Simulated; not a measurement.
# Phosphorus, beta-Sn type under r²SCAN: ground state and equation of state, part 2 of 2

The plan for phosphorus in the beta-Sn type structure: relax it, solve it on a dense k-mesh, switch on spin-orbit coupling, then scale the cell to 7 volumes from 88 to 112 % of the relaxed one and try a fit of the equation of state. The k-meshes are 13×13×9 for the relaxation; 20×20×16 for the dense run; 12×12×10 for spin-orbit coupling; 14×14×11 for the volumes.

DFT, r2SCAN, plane waves (500 eV) with PAW, scalar-relativistic. Earlier steps stand in the parts before.

**4. Spin-orbit coupling switched on**

input.yaml

```yaml
crystal:
  lattice:
    - [-3.042673035, 3.4030682388, 1.2930220432]
    - [3.4030682388, -3.042673035, 1.2930220432]
    - [2.2715745272, 2.2715745272, -0.6329575674]
  atoms:
    - { symbol: P, position: [0.956711942, 0.043288058, 1.0] }
    - { symbol: P, position: [0.793288058, 0.206711942, 0.5] }
hamiltonian:
  xc: r2scan
  pseudopotentials:
    kind: paw_fr
    paw:
      P: "pseudopotentials/P.paw"
basis:
  ecutwfc: 500
  fft_grid_basis: typed
kpoints:
  mp_grid: { grid: [12, 12, 10], shift: [0, 0, 0] }
magnetization:
  noncollinear: true
  spin_orbit: true
scf:
  occupations: { method: fermi_dirac, width: 0.1 }
```

Launch:

```
dft run input.yaml --threads 1 --pin off --max-ram 3584MiB --backend cpu --events-out ev --progress --plain --runs-dir out
```

Standard output, cut to the lines that bear on the results:

```text
[...]
Pseudopotentials: kind: paw_fr
Pseudopotential: P, paw_fr, valence charge 5, recommended cutoff 500 eV (meta_gga), <dir>
Functional definition: r2SCAN
[...]
non-collinear run that drives no moment, with spin-orbit: no starting moment large enough to seed its density (crystal.atoms[].spin), no starting occupations that ask for one, no magnetisation constraint and no magnetic field, so the semilocal B_xc is pinned to zero
[...]
SCF converged after 7 iterations
Magnetization: |M| = 0.0000 μB,  M = (+0.0000, +0.0000, +0.0000) μB
Absolute magnetization: 0.0000 μB (∫|m|)
  site 0: m = (+0.0000, +0.0000, +0.0000) μB, |m| = 0.0000 μB  (R = 0.91 Å)
  site 1: m = (+0.0000, +0.0000, +0.0000) μB, |m| = 0.0000 μB  (R = 0.91 Å)
Free energy (F): -1517.394756 eV
[...]
E sigma→0 (E₀):  -1517.382391 eV
Entropy (-TS):   -0.024729 eV (-12.365 meV/atom)
Fermi energy:    6.721305 eV
[...]
```

It took 1.8 min on 1 thread of Intel Xeon Platinum 8259CL at 2.50GHz (Skylake/Cascade Lake), shared host; peak memory 1 GiB.

With and without spin-orbit coupling:

```
                          scalar-relativistic      with spin-orbit coupling
         k-mesh                      20×20×16                      12×12×10
gap on the mesh  none (levels filled in part)  none (levels filled in part)
```

The meshes differ, so small differences between the columns need not come from spin-orbit coupling.

**5. The cell scaled to 88 % of its volume**

input.yaml

```yaml
crystal:
  lattice:
    - [-2.9157447997, 3.2611057468, 1.2390822987]
    - [3.2611057468, -2.9157447997, 1.2390822987]
    - [2.1768134593, 2.1768134593, -0.6065530915]
  atoms:
    - { symbol: P, position: [0.956711942, 0.043288058, 1.0] }
    - { symbol: P, position: [0.793288058, 0.206711942, 0.5] }
hamiltonian:
  xc: r2scan
  pseudopotentials:
    kind: paw
    paw:
      P: "pseudopotentials/P.paw"
basis:
  ecutwfc: 500
  fft_grid_basis: typed
kpoints:
  mp_grid: { grid: [14, 14, 11], shift: [0, 0, 0] }
magnetization:
  spin_polarized: false
scf:
  occupations: { method: fermi_dirac, width: 0.1 }
  lower_state_search: "off"
output:
  stress: true
```

Launch:

```
dft run input.yaml --threads 1 --pin off --max-ram 3584MiB --backend cpu --events-out ev --progress --plain --runs-dir out
```

Standard output, cut to the lines that bear on the results:

```text
[...]
[... 3 set-up lines as earlier in the session ...]
[...]
Crystal: 2 atoms, lattice volume = 34.615 Å³
Basis set: ecut = 500 eV, 865 PW (Γ), exchange–correlation on 144×144×96 points (64 copies of the dense FFT grid, shifted against one another)
Bands: 9, of which v1, the nominal top of the filled ones, is band 5 counted from 1 (4 counted from 0)
[...]
SCF converged after 6 iterations
Free energy (F): -1517.713921 eV
[...]
E sigma→0 (E₀):  -1517.702067 eV
Entropy (-TS):   -0.023708 eV (-11.854 meV/atom)
Fermi energy:    8.532303 eV
[...]
--- Stress (GPa, compression-positive) ---
       14.573302       2.335272      -1.034920
        2.335272      14.573302      -1.034920
       -1.034921      -1.034921       9.768907
  P = ⅓ Tr σ = 12.9718 GPa (129.718 kbar)
```

It took 28 s on 1 thread of Intel Xeon Platinum 8259CL at 2.50GHz (Skylake/Cascade Lake), shared host; peak memory 0.82 GiB.

**6. The cell scaled to 92 % of its volume**

input.yaml, as its differences from that of step 5:

```diff
@@ -2,5 +2,5 @@
   lattice:
-    - [-2.9157447997, 3.2611057468, 1.2390822987]
-    - [3.2611057468, -2.9157447997, 1.2390822987]
-    - [2.1768134593, 2.1768134593, -0.6065530915]
+    - [-2.9592697957, 3.3097861439, 1.2575787913]
+    - [3.3097861439, -2.9592697957, 1.2575787913]
+    - [2.2093080031, 2.2093080031, -0.6156074576]
   atoms:
@@ -26 +26,5 @@
   stress: true
+  write_density: true
+  write_potential: true
+  elf: true
+  volumetric_format: npy
```

Launch:

```
dft run input.yaml --threads 1 --pin off --max-ram 3584MiB --backend cpu --events-out ev --progress --plain --runs-dir out
```

Standard output:

```text
[... 9 set-up lines as earlier in the session ...]
Crystal: 2 atoms, lattice volume = 36.188 Å³
Basis set: ecut = 500 eV, 935 PW (Γ), exchange–correlation on 144×144×96 points (64 copies of the dense FFT grid, shifted against one another)
Bands: 9, of which v1, the nominal top of the filled ones, is band 5 counted from 1 (4 counted from 0)
[... 1 set-up line as earlier in the session ...]
Space group: C2/c (ITA 15), of the structure as read, at distance tolerance 3.3e-5 Å
k-points: 582 of 2156
[... 7 set-up lines as earlier in the session ...]
SCF iter   1: F=-1517.813892 eV  HF=-1517.788591 eV  |F-HF|=2.53e-2  |Δ(HF+E_count)|=         —  Δρ=4.13e-3  dr2=3.42e-3  dr2_τ=1.96e-2  ethr=1.77e-3  ⟨swp⟩=6.5  Hψ=46438  notcnv=0
preconditioner: auto → none  [metal: Δε(μ)=0.004 eV  Ē_g=11.481 eV  σ=0.100 eV  W_gap=0.01  n_scr=4 (ndim 8)  ℏωp=19.5 eV  f_vac=0.000  D(μ)=0.71/eV (n_scr^D=2)  sad-step TF]
SCF iter   2: F=-1517.815094 eV  HF=-1517.814452 eV  |F-HF|=6.42e-4  |Δ(HF+E_count)|=   2.59e-2  Δρ=2.98e-3  dr2=1.96e-3  dr2_τ=6.27e-5  ethr=3.42e-5  ⟨swp⟩=2.3  Hψ=15329  notcnv=0  defer=11
SCF iter   3: F=-1517.815070 eV  HF=-1517.815179 eV  |F-HF|=1.08e-4  |Δ(HF+E_count)|=   7.26e-4  Δρ=6.50e-4  dr2=2.78e-4  dr2_τ=1.25e-5  ethr=1.96e-5  ⟨swp⟩=2.6  Hψ=8142  notcnv=0  defer=11
SCF iter   4: F=-1517.815182 eV  HF=-1517.815169 eV  |F-HF|=1.36e-5  |Δ(HF+E_count)|=   1.01e-5  Δρ=4.66e-4  dr2=4.36e-5  dr2_τ=5.04e-6  ethr=2.78e-6  ⟨swp⟩=2.1  Hψ=7242  notcnv=0  defer=11
SCF iter   5: F=-1517.815187 eV  HF=-1517.815185 eV  |F-HF|=2.49e-6  |Δ(HF+E_count)|=   1.63e-5  Δρ=1.50e-4  dr2=4.81e-6  dr2_τ=8.93e-7  ethr=4.36e-7  ⟨swp⟩=2.3  Hψ=8337  notcnv=0  defer=11
SCF iter   6: F=-1517.815189 eV  HF=-1517.815189 eV  |F-HF|=1.48e-8  |Δ(HF+E_count)|=   3.65e-6  Δρ=1.13e-5  dr2=4.56e-8  dr2_τ=2.59e-9  ethr=1.00e-9  ⟨swp⟩=12.3  Hψ=50609  notcnv=0
SCF 1 converged in 6 iterations: F = -1517.815189 eV  dr2 = 4.56e-8
SCF converged after 6 iterations
Free energy (F): -1517.815189 eV
Harris-Foulkes:  -1517.815189 eV  (|F-HF|=1.48e-8)
Internal energy: -1517.793090 eV  (E = F + TS)
E sigma→0 (E₀):  -1517.804139 eV
Entropy (-TS):   -0.022099 eV (-11.049 meV/atom)
Fermi energy:    7.933672 eV
--- Per-component energies (eV) ---
  E_band       = 10.278865
  E_kinetic    = 142.101210
  E_local      = -134.239769  (includes V_loc(G=0)·N_el)
  E_nonlocal   = 67.152339
  E_hartree    = 38.004611
  E_xc         = -117.141234
  E_vxc        = -131.104412  (∫ρ·V_xc dr)
  E_paw        = -1151.646293  (= ΣΔE_a)
  E_vpaw       = -15.786236  (= ΣTr[D̂ρ^β])
  E_aug_tail   = 0.000001  (compensation charges beyond the density's cutoff)
  E_vtau       = 6.148219  (kinetic-family band-sum trace: ∫τ·v_τ [+ j·A + Jᵃ·Aᵃ] dr)
  E_ewald      = -361.842271
  E_core_change = -0.181684  (= ΣΔE_core)
  E_smearing   = -0.022099  (= −TS)
  E_closure    = 0.000000  (closes the sum)
  Σ components = -1517.815189   (vs F -1517.815189, Δ=0.00e0)
--- Stress (GPa, compression-positive) ---
        8.957926       1.270751      -0.680375
        1.270751       8.957926      -0.680375
       -0.680375      -0.680375       5.536781
  P = ⅓ Tr σ = 7.8175 GPa (78.175 kbar)
--- Band table (eV; the first three rows and the last of 582) ---
  k-point 0: bands = ["-8.9836", "-0.9258", "2.9967", "3.8191", "8.5897", "11.6694", "12.2487", "14.5218", "16.4443"]
  k-point 1: bands = ["-8.8673", "-0.9847", "3.0756", "3.0975", "9.6424", "11.4304", "11.7642", "15.1257", "15.1504"]
  k-point 2: bands = ["-8.5193", "-1.3432", "2.0734", "3.2921", "10.0243", "11.7095", "12.0456", "13.4590", "16.0140"]
  k-point 581: bands = ["-5.9140", "-4.7732", "1.0631", "2.0697", "12.0896", "13.0092", "13.7505", "14.6192", "15.6443"]
```

Run time: 43 s. Hardware: 1 thread of Intel Xeon Platinum 8259CL at 2.50GHz (Skylake/Cascade Lake), shared host; peak memory 0.82 GiB.

The maps below are laid out on this run's own conventional cell (a, b, c = 2.564, 8.866, 3.185 Å).

Density in a lattice plane of the grid's cell (edges 8.87 and 3.18 Å, at 0.000 of the third edge), which holds P.

Values in e/Å³, 6 rows by 12 columns:
```
0.64 0.21 0.05 0.08 0.14 0.24 0.23 0.07 0.08 0.28 0.61 0.82
0.28 0.08 0.07 0.22 0.24 0.14 0.08 0.05 0.22 0.63 0.81 0.61
0.11 0.04 0.09 0.34 0.33 0.11 0.04 0.04 0.33 0.44 0.30 0.41
0.28 0.08 0.07 0.22 0.24 0.14 0.08 0.05 0.22 0.63 0.81 0.61
0.64 0.21 0.05 0.08 0.14 0.24 0.23 0.07 0.08 0.28 0.61 0.82
0.44 0.32 0.04 0.04 0.11 0.33 0.34 0.09 0.04 0.11 0.41 0.30
```
Columns run along the first of these edges and rows up along the second, over one cell in 12 and 6 even steps from the bottom left corner. Atoms in the plane (fractional): P at (0.96, 1.00), P at (0.79, 0.50).

ELF in the same plane.

Ten even steps from ' ' (0.01) to '@' (0.95):
```
**@@@@--        ..::==++++--..  ..--==++##%%++..
%%%%**..  ..::::::..::::::..    **%%%%%%@@@@@@%%
==--    ..--++++==::..        ==@@@@**..++%%##++
        ..==**##++::          **@@@@--    ++++::
==--    ..--++++==::..        ==@@@@**..++%%##++
%%%%**..  ..::::::..::::::..    **%%%%%%@@@@@@%%
**@@@@--        ..::==++++--..  ..--==++##%%++..
--@@@@**          ::++##**==..      ..::++++    
```
Columns run along the first of these edges and rows up along the second, over one cell in 24 and 8 even steps from the bottom left corner. Atoms in the plane (fractional): P at (0.96, 1.00), P at (0.79, 0.50).

Both are smooth fields of the valence electrons: close to the nuclei they are not physical.

Outside the cores ELF peaks at 0.96 beside P, off the lines to its neighbours, 0.7 Å from P; 0.90 on the P–P line, 1.0 Å from P.

**7. The cell scaled to 96 % of its volume**

input.yaml, as its differences from that of step 6:

```diff
@@ -2,5 +2,5 @@
   lattice:
-    - [-2.9592697957, 3.3097861439, 1.2575787913]
-    - [3.3097861439, -2.9592697957, 1.2575787913]
-    - [2.2093080031, 2.2093080031, -0.6156074576]
+    - [-3.0015507909, 3.3570751921, 1.2755466301]
+    - [3.3570751921, -3.0015507909, 1.2755466301]
+    - [2.2408738107, 2.2408738107, -0.6244030381]
   atoms:
@@ -26,5 +26 @@
   stress: true
-  write_density: true
-  write_potential: true
-  elf: true
-  volumetric_format: npy
```

Launch:

```
dft run input.yaml --threads 1 --pin off --max-ram 3584MiB --backend cpu --events-out ev --progress --plain --runs-dir out
```

Standard output, cut to the lines that bear on the results:

```text
[...]
[... 3 set-up lines as earlier in the session ...]
[...]
Crystal: 2 atoms, lattice volume = 37.762 Å³
Basis set: ecut = 500 eV, 979 PW (Γ), exchange–correlation on 144×144×96 points (64 copies of the dense FFT grid, shifted against one another)
Bands: 9, of which v1, the nominal top of the filled ones, is band 5 counted from 1 (4 counted from 0)
[...]
SCF converged after 6 iterations
Free energy (F): -1517.870370 eV
[...]
E sigma→0 (E₀):  -1517.860268 eV
Entropy (-TS):   -0.020203 eV (-10.102 meV/atom)
Fermi energy:    7.371847 eV
[...]
--- Stress (GPa, compression-positive) ---
        4.392384       0.378302      -0.419963
        0.378302       4.392384      -0.419963
       -0.419963      -0.419963       1.877089
  P = ⅓ Tr σ = 3.5540 GPa (35.540 kbar)
```

Wall time 32 s (1 thread of Intel Xeon Platinum 8259CL at 2.50GHz (Skylake/Cascade Lake), shared host); peak memory 0.84 GiB.

**8. The cell scaled to 100 % of its volume**

input.yaml, as its differences from that of step 7:

```diff
@@ -2,5 +2,5 @@
   lattice:
-    - [-3.0015507909, 3.3570751921, 1.2755466301]
-    - [3.3570751921, -3.0015507909, 1.2755466301]
-    - [2.2408738107, 2.2408738107, -0.6244030381]
+    - [-3.042673035, 3.4030682388, 1.2930220432]
+    - [3.4030682388, -3.042673035, 1.2930220432]
+    - [2.2715745272, 2.2715745272, -0.6329575674]
   atoms:
```

Launch:

```
dft run input.yaml --threads 1 --pin off --max-ram 3584MiB --backend cpu --events-out ev --progress --plain --runs-dir out
```

Standard output, cut to the lines that bear on the results:

```text
[...]
[... 3 set-up lines as earlier in the session ...]
[...]
Crystal: 2 atoms, lattice volume = 39.335 Å³
Basis set: ecut = 500 eV, 995 PW (Γ), exchange–correlation on 144×144×96 points (64 copies of the dense FFT grid, shifted against one another)
Bands: 9, of which v1, the nominal top of the filled ones, is band 5 counted from 1 (4 counted from 0)
[...]
SCF converged after 6 iterations
Free energy (F): -1517.887400 eV
[...]
E sigma→0 (E₀):  -1517.878075 eV
Entropy (-TS):   -0.018650 eV (-9.325 meV/atom)
Fermi energy:    6.843676 eV
[...]
--- Stress (GPa, compression-positive) ---
        0.668945      -0.362234      -0.227256
       -0.362234       0.668945      -0.227256
       -0.227256      -0.227256      -1.255992
  P = ⅓ Tr σ = 0.0273 GPa (0.273 kbar)
```

Wall time 32 s (1 thread of Intel Xeon Platinum 8259CL at 2.50GHz (Skylake/Cascade Lake), shared host); peak memory 0.85 GiB.

**9. The cell scaled to 104 % of its volume**

input.yaml, as its differences from that of step 8:

```diff
@@ -2,5 +2,5 @@
   lattice:
-    - [-3.042673035, 3.4030682388, 1.2930220432]
-    - [3.4030682388, -3.042673035, 1.2930220432]
-    - [2.2715745272, 2.2715745272, -0.6329575674]
+    - [-3.0827127982, 3.4478505879, 1.3100374424]
+    - [3.4478505879, -3.0827127982, 1.3100374424]
+    - [2.3014670937, 2.3014670937, -0.6412869117]
   atoms:
@@ -26 +26,5 @@
   stress: true
+  write_density: true
+  write_potential: true
+  elf: true
+  volumetric_format: npy
```

Launch:

```
dft run input.yaml --threads 1 --pin off --max-ram 3584MiB --backend cpu --events-out ev --progress --plain --runs-dir out
```

Standard output, cut to the lines that bear on the results:

```text
[...]
[... 3 set-up lines as earlier in the session ...]
[...]
Crystal: 2 atoms, lattice volume = 40.909 Å³
Basis set: ecut = 500 eV, 1029 PW (Γ), exchange–correlation on 144×144×100 points (64 copies of the dense FFT grid, shifted against one another)
Bands: 9, of which v1, the nominal top of the filled ones, is band 5 counted from 1 (4 counted from 0)
[...]
E sigma→0 (E₀):  -1517.864176 eV
Entropy (-TS):   -0.017549 eV (-8.774 meV/atom)
Fermi energy:    6.349027 eV
[...]
--- Stress (GPa, compression-positive) ---
       -2.380564      -0.960895      -0.076545
       -0.960895      -2.380564      -0.076545
       -0.076545      -0.076545      -3.863393
  P = ⅓ Tr σ = -2.8748 GPa (-28.748 kbar)
--- Band table (eV; the first three rows and the last of 582) ---
  k-point 0: bands = ["-9.3576", "-2.2288", "2.1205", "2.6880", "7.2760", "9.6531", "10.2743", "13.1883", "13.8553"]
[...]
```

Run time: 73 s. Hardware: 1 thread of Intel Xeon Platinum 8259CL at 2.50GHz (Skylake/Cascade Lake), shared host; peak memory 0.86 GiB.

**10. The cell scaled to 108 % of its volume**

input.yaml, as its differences from that of step 9:

```diff
@@ -2,5 +2,5 @@
   lattice:
-    - [-3.0827127982, 3.4478505879, 1.3100374424]
-    - [3.4478505879, -3.0827127982, 1.3100374424]
-    - [2.3014670937, 2.3014670937, -0.6412869117]
+    - [-3.1217386221, 3.4914988999, 1.3266219554]
+    - [3.4914988999, -3.1217386221, 1.3266219554]
+    - [2.3306026815, 2.3306026815, -0.6494053294]
   atoms:
```

Launch:

```
dft run input.yaml --threads 1 --pin off --max-ram 3584MiB --backend cpu --events-out ev --progress --plain --runs-dir out
```

Standard output, cut to the lines that bear on the results:

```text
[...]
[... 3 set-up lines as earlier in the session ...]
[...]
Crystal: 2 atoms, lattice volume = 42.482 Å³
Basis set: ecut = 500 eV, 1057 PW (Γ), exchange–correlation on 144×144×100 points (64 copies of the dense FFT grid, shifted against one another)
Bands: 9, of which v1, the nominal top of the filled ones, is band 5 counted from 1 (4 counted from 0)
[...]
E sigma→0 (E₀):  -1517.824260 eV
Entropy (-TS):   -0.016779 eV (-8.389 meV/atom)
Fermi energy:    5.886945 eV
[...]
--- Stress (GPa, compression-positive) ---
       -4.883261      -1.435239       0.046039
       -1.435239      -4.883261       0.046039
        0.046039       0.046039      -5.994076
  P = ⅓ Tr σ = -5.2535 GPa (-52.535 kbar)
--- Band table (eV; the first three rows and the last of 582) ---
  k-point 0: bands = ["-9.4631", "-2.6142", "1.8653", "2.3689", "6.8915", "9.0750", "9.7050", "12.8021", "13.0913"]
[...]
```

Run time: 65 s. Hardware: 1 thread of Intel Xeon Platinum 8259CL at 2.50GHz (Skylake/Cascade Lake), shared host; peak memory 0.86 GiB.

**11. The cell scaled to 112 % of its volume**

input.yaml, as its differences from that of step 10:

```diff
@@ -2,5 +2,5 @@
   lattice:
-    - [-3.1217386221, 3.4914988999, 1.3266219554]
-    - [3.4914988999, -3.1217386221, 1.3266219554]
-    - [2.3306026815, 2.3306026815, -0.6494053294]
+    - [-3.1598123576, 3.5340823516, 1.3428018666]
+    - [3.5340823516, -3.1598123576, 1.3428018666]
+    - [2.3590274669, 2.3590274669, -0.6573256871]
   atoms:
@@ -26,5 +26 @@
   stress: true
-  write_density: true
-  write_potential: true
-  elf: true
-  volumetric_format: npy
```

Launch:

```
dft run input.yaml --threads 1 --pin off --max-ram 3584MiB --backend cpu --events-out ev --progress --plain --runs-dir out
```

Standard output, cut to the lines that bear on the results:

```text
[...]
[... 3 set-up lines as earlier in the session ...]
[...]
Crystal: 2 atoms, lattice volume = 44.055 Å³
Basis set: ecut = 500 eV, 1085 PW (Γ), exchange–correlation on 144×144×100 points (64 copies of the dense FFT grid, shifted against one another)
Bands: 9, of which v1, the nominal top of the filled ones, is band 5 counted from 1 (4 counted from 0)
[...]
SCF converged after 6 iterations
Free energy (F): -1517.771190 eV
[...]
E sigma→0 (E₀):  -1517.763073 eV
Entropy (-TS):   -0.016233 eV (-8.117 meV/atom)
Fermi energy:    5.455510 eV
[...]
--- Stress (GPa, compression-positive) ---
       -6.936488      -1.805999       0.147156
       -1.805999      -6.936488       0.147156
        0.147156       0.147156      -7.720080
  P = ⅓ Tr σ = -7.1977 GPa (-71.977 kbar)
```

Wall time 43 s (1 thread of Intel Xeon Platinum 8259CL at 2.50GHz (Skylake/Cascade Lake), shared host); peak memory 0.88 GiB.

**12. Fitting the volumes**

All volumes keep the relaxed shape and fractional coordinates.

| V (Å³/atom) | E − E₀ (meV/atom) | P from the stress (GPa) | P from the fit (GPa) |
| --- | --- | --- | --- |
| 17.307 | 88.0 | 12.97 | 13.10 |
| 18.094 | 36.9 | 7.82 | 7.90 |
| 18.881 | 8.9 | 3.55 | 3.63 |
| 19.668 | -0.1 | 0.03 | 0.10 |
| 20.454 | 6.9 | -2.87 | -2.81 |
| 21.241 | 26.9 | -5.25 | -5.22 |
| 22.028 | 57.5 | -7.20 | -7.22 |

Fit (Birch-Murnaghan, third order): V₀ = 19.693 Å³/atom, B₀ = 80 GPa, B₀′ = 3.8, largest residual 0.07 meV/atom.

Fit and stress differ a little: one follows E(σ → 0), the other the smeared free energy.

**13. Outcome**

The summary covers parts 1 to 2.

| quantity | value |
| --- | --- |
| space group (spins left aside) | Cmcm (No. 63) |
| conventional cell | a = 2.636 Å, b = 9.116 Å, c = 3.274 Å |
| volume | 19.668 Å³/atom |
| shortest distance | 2.213 Å |
| gap on the mesh | none (levels filled in part) |
| relative to black phosphorus | +227 meV/atom |
| V₀, B₀, B₀′ | 19.693 Å³/atom, 80 GPa, 3.8 |

The relaxation enlarged the cell by 23.0 % in volume. What began as beta-Sn type has relaxed into Cmcm. What follows belongs to that structure, not to the type named at the start. The mesh has less symmetry than the lattice, which may have let the distortion in. It lies 227 meV/atom above the element's reference form at the same level (black phosphorus, from a run of its own), so it is far from stable. No gap shows: it is a metal or semimetal at this level. The total energy of the spin-orbit run lies +0.25 eV/atom from the scalar one, but the two kinds of run don't share a zero of energy: only differences within one kind count. The fitted modulus is 80 GPa; letting shape and positions relax at each volume could only lower it.
